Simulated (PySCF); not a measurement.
# Running PySCF on RaB

Aim: a converged result for RaB from a short script.

Computed with PySCF 2.14.0. Level: method and basis as typed in the script.

1 further run of the same task is left out (it didn't finish).

## (1) Starting geometry

RaB: 2 atoms, charge 0, spin multiplicity 96.

Bond lengths: Ra1–B2 2.685 Å.

## (2) The script as written

File input.py:

```python
from pyscf import gto, scf, mp

mol = gto.M(
    atom='Ra 0 0 0; B 0 0 2.685',
    basis='cc-pvdz-dk',
    charge=0,
    spin=95,
    symmetry=True,
    verbose=4,
)
mf = scf.UHF(mol)
mf = mf.sfx2c1e()
mf.kernel()
mp.MP2(mf, frozen=35).kernel()
mf.dip_moment()
print('orbital energies (hartree):', [e[max(0, n-3):n+3].round(4) for e, n in zip(mf.mo_energy, mol.nelec)])
```

Started as:

```bash
OMP_NUM_THREADS=1 python input.py
```

Standard output:

```text
AssertionError
```

It took 0.8 s on 1 thread of AMD EPYC 7R43, shared host.

## (3) Diagnosis

The run stopped before any cycle. The electron count and spin=95 don't fit together (2S must have the parity of the electron number and can't exceed it), so the molecule can't be built.

## (4) Second try

Edit input.py of step 2 so:

```diff
@@ -6,3 +6,3 @@
     charge=0,
-    spin=95,
+    spin=1,
     symmetry=True,
```

Started as:

```bash
OMP_NUM_THREADS=1 python input.py
```

Its last lines:

```text
[... earlier lines left out ...]
nocc = (np.int64(12), np.int64(11)), nmo = (40, 40)
frozen orbitals 35
E(UMP2) = -25006.7738441743  E_corr = -0.0909615818470853
E(SCS-UMP2) = -25006.7703488032  E_corr = -0.0874662107423861
E_corr(same-spin) = -0.0250242547778264
E_corr(oppo-spin) = -0.0659373270692589
Dipole moment(X, Y, Z, Debye): -0.00000,  0.00000, -3.64633
orbital energies (hartree): [array([-0.519 , -0.2518, -0.2518, -0.0032,  0.0345,  0.0345]), array([-0.82  , -0.3718, -0.1773,  0.0088,  0.0088,  0.0228])]
```

Run time: 36 s. Hardware: 1 thread of AMD EPYC 7R43, shared host; peak memory 0.17 GiB.

## (5) Summary of results

| quantity | value |
| --- | --- |
| first try | stops with AssertionError |
| edit | spin (2S): 95 → 1 |
| second try | E(SCF) = -25006.682883 Eh, E(MP2) − E(SCF) = -0.09096 Eh, ⟨S²⟩ = 1.762, μ = 3.65 D (of the SCF density) |

What this shows: With that edit the run ends normally. ⟨S²⟩ = 1.76 against 0.75 for a pure state: the determinant is spin-contaminated. The bond length is a typed value, not an optimised one.
